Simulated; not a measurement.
# WS: magnetic order and moments

This session on WS sets out to find which magnetic order is lowest.

Computed with an electronic-structure code (DFT PBEsol, scalar-relativistic, plane waves, PAW for the base; runs at other levels say so in their headings and inputs, unless a step's input says otherwise).

3 further runs of the same task are left out: 1 for a known fault of the program, 2 set aside as unsound or not needed. Runs told in other sessions of the task aren't counted.

**1. The starting structure**

It takes space group Pm-3m (No. 221, cubic). The conventional cell has a = 2.976 Å, b = 2.976 Å, c = 2.976 Å, α = 90.00°, β = 90.00°, γ = 90.00°. W (site symmetry m-3m) has 8 S at 2.58 Å in its first shell of neighbours. S (site symmetry m-3m) has 8 W at 2.58 Å in its first shell of neighbours.

As a file:

```xyz
2
Lattice="2.9759 0.0000 0.0000 0.0000 2.9759 0.0000 0.0000 0.0000 2.9759" Properties=species:S:1:pos:R:3 pbc="T T T"
W     0.0000    0.0000    0.0000
S     1.4880    1.4880    1.4880
```

This cell was relaxed beforehand with the same method: volume 13.18 Å³/atom, gap on the mesh none (metal).

This is a hypothetical structure, made by putting the elements on a prototype's sites.

**2. Start: no spin polarisation, with r2SCAN**

input.yaml reads:

```yaml
crystal:
  lattice:
    - [2.9759017646, 0.0, 0.0]
    - [0.0, 2.9759017646, 0.0]
    - [0.0, 0.0, 2.9759017646]
  atoms:
    - { symbol: W, position: [0.0, 0.0, 0.0] }
    - { symbol: S, position: [0.5, 0.5, 0.5] }
basis:
  ecutwfc: 500
kpoints:
  mp_grid: { grid: [14, 14, 14] }
hamiltonian:
  xc: r2scan
scf:
  occupations: { method: gaussian, width: 0.1 }
  lower_state_search: "off"
output:
  forces: true
  stress: true
  eigenvalues: true
```

On the command line:

```bash
$ dft run input.yaml --threads 1 --pin off --max-ram 2560MiB --backend cpu --events-out ev --progress --plain --runs-dir out
```

The program printed (excerpt; [...] marks lines left out):

```text
Warning: RAYON_NUM_THREADS=1 ignored (pool sized by the plan → 1); use --threads N
[...]
Pseudopotentials: kind: paw
Pseudopotential: W, paw, valence charge 14, recommended cutoff 500 eV (meta_gga), W.paw
Pseudopotential: S, paw, valence charge 6, recommended cutoff 500 eV (meta_gga), S.paw
Functional definition: r2SCAN
[...]
Crystal: 2 atoms, lattice volume = 26.355 Å³
Basis set: ecut = 500 eV, 691 PW (Γ), exchange–correlation on 96×96×96 points (64 copies of the dense FFT grid, shifted against one another)
Bands: 14, of which v1, the nominal top of the filled ones, is band 10 counted from 1 (9 counted from 0)
Symmetry: 48 space group operations
Space group: Pm-3m (ITA 221), of the structure as read, at distance tolerance 3.0e-5 Å
k-points: 120 of 2744
[...]
SCF iter   1: F=-11302.586038 eV  HF=-11302.511338 eV  |F-HF|=7.47e-2  |Δ(HF+E_count)|=         —  Δρ=8.40e-3  dr2=1.56e-2  dr2_τ=5.95e-2  ethr=1.77e-3  ⟨swp⟩=5.1  Hψ=10364  notcnv=0
[...]
SCF iter   6: F=-11302.602503 eV  HF=-11302.602503 eV  |F-HF|=1.42e-9  |Δ(HF+E_count)|=   4.02e-8  Δρ=6.52e-6  dr2=6.49e-9  dr2_τ=2.08e-9  ethr=3.89e-10  ⟨swp⟩=3.8  Hψ=7024  notcnv=0
[...]
SCF converged after 6 iterations
Free energy (F): -11302.602503 eV
[...]
E sigma→0 (E₀):  -11302.599350 eV
Entropy (-TS):   -0.006306 eV (-3.153 meV/atom)
Fermi energy:    20.789662 eV
[...]
--- Forces (eV/Å), atoms counted from 1 ---
  atom   1  W     -0.00000000    -0.00000000     0.00000000
  atom   2  S      0.00000000    -0.00000000    -0.00000000
[...]
--- Stress (GPa, compression-positive) ---
        5.327928       0.000000      -0.000000
       -0.000000       5.327928       0.000000
       -0.000000       0.000000       5.327928
  P = ⅓ Tr σ = 5.3279 GPa (53.279 kbar)
--- Band table (eV; the first three rows and the last of 120) ---
  k-point 0: bands = ["-55.5103", "-18.9980", "-18.9980", "-18.9980", "2.0090", "15.7652", "15.7652", "17.6682", "17.6682", "17.6682", "22.0793", "22.0793", "22.0793", "23.9857"]
[...]
```

It took 6.8 s on 1 thread of Arm Neoverse V1, shared host; peak memory 0.39 GiB.

This run gives -5651.2997 eV/atom at zero smearing, pressure 5.33 GPa and no gap on the mesh.

**3. Start: large parallel starting moments, with r2SCAN**

input.yaml: that of step 2 with these lines changed.

```diff
@@ -6,3 +6,3 @@
   atoms:
-    - { symbol: W, position: [0.0, 0.0, 0.0] }
+    - { symbol: W, position: [0.0, 0.0, 0.0], spin: 2.5 }
     - { symbol: S, position: [0.5, 0.5, 0.5] }
@@ -21 +21,4 @@
   eigenvalues: true
+  populations: true
+magnetization:
+  spin_polarized: true
```

On the command line:

```bash
$ dft run input.yaml --threads 1 --pin off --max-ram 2560MiB --backend cpu --events-out ev --progress --plain --runs-dir out
```

The program printed (excerpt; [...] marks lines left out):

```text
Warning: RAYON_NUM_THREADS=1 ignored (pool sized by the plan → 1); use --threads N
[...]
Pseudopotentials: kind: paw
Pseudopotential: W, paw, valence charge 14, recommended cutoff 500 eV (meta_gga), W.paw
Pseudopotential: S, paw, valence charge 6, recommended cutoff 500 eV (meta_gga), S.paw
Functional definition: r2SCAN
[...]
Crystal: 2 atoms, lattice volume = 26.355 Å³
Basis set: ecut = 500 eV, 691 PW (Γ), exchange–correlation on 96×96×96 points (64 copies of the dense FFT grid, shifted against one another)
Bands: 16, of which v1, the nominal top of the filled ones, is band 10 counted from 1 (9 counted from 0)
Symmetry: 48 space group operations
Space group: Pm-3m (ITA 221), of the structure as read, at distance tolerance 3.0e-5 Å
Magnetic group: BNS 221.92 (UNI 1594), of the structure as read, at distance tolerance 3.0e-5 Å
k-points: 120 of 2744
[...]
Starting moments: Σ|m| = 2.5 μB on 1 of 2 sites
[...]
WARN: the starting moments were not kept: the SCF closed with an absolute magnetisation of 1.9e-5 μB, where they sum to 2.5 μB in size (1 site). That is at most 0.1 of that sum. Measured as dr2_m measures the in/out step, that magnetisation stands 1.1e-10 eV from none, at or under the [...]
Spin contamination: 0.0000 ħ² per cell (⟨S²⟩ above its minimum at these occupations)
Per-site moments (μB) at R_I (Å): [(1.5272096097763565e-5, 1.0630976925155973), (5.003294305925519e-9, 1.0630976925155973)]
Free energy (F): -11302.602503 eV
[...]
E sigma→0 (E₀):  -11302.599350 eV
Entropy (-TS):   -0.006306 eV (-3.153 meV/atom)
Fermi energy:    20.789655 eV
[...]
--- Forces (eV/Å), atoms counted from 1 ---
  atom   1  W     -0.00000000     0.00000000    -0.00000000
  atom   2  S     -0.00000000     0.00000000     0.00000000
[...]
--- Stress (GPa, compression-positive) ---
        5.327851      -0.000000       0.000000
       -0.000000       5.327851       0.000000
        0.000000       0.000000       5.327851
  P = ⅓ Tr σ = 5.3279 GPa (53.279 kbar)
--- Band table (eV; the first three rows and the last of 240) ---
  k-point 0 ↑: bands = ["-55.5104", "-18.9981", "-18.9981", "-18.9981", "2.0090", "15.7652", "15.7652", "17.6682", "17.6682", "17.6682", "22.0793", "22.0793", "22.0793", "23.9857", "30.7818", "30.7818"]
[...]
--- Löwdin populations: 2 sites ---
  site symbol       q [e]    m [muB]
     0      W     13.8241     0.0000
     1      S      5.9085    -0.0000
  spilling = 0.013368 (of n_electrons = 20.000000)
```

Run time: 31 s. Hardware: 1 thread of Arm Neoverse V1, shared host; peak memory 0.43 GiB.

Result: -5651.2997 eV/atom at zero smearing, pressure 5.33 GPa and no gap on the mesh. The moments have vanished. The log warns that the starting moments were lost; that the state wasn't tested for a lower one.

**4. Which state is lowest with r2SCAN**

All runs keep the base geometry. Energies are extrapolated to zero smearing. Site moments are spin moments in atom-centred spheres that scale with the neighbour distance.

```tsv
start	ends	energy above the lowest (meV/atom)	site moments (μB)	gap on the mesh (eV)	pressure (GPa)	CPU time
no spin	non-magnetic (imposed)	0.00	none	metal	5.3	6.8 s
large parallel starting moments	non-magnetic	0.00	none over 0.05	metal	5.3	31 s
```

**5. Outcome**

| quantity | value |
| --- | --- |
| magnetic state with r2SCAN | non-magnetic from all starts in the table |

In words: All starts in the table with r2SCAN end without moments: as far as tried, the cell is non-magnetic at this level. The runs treat W without spin-orbit coupling.
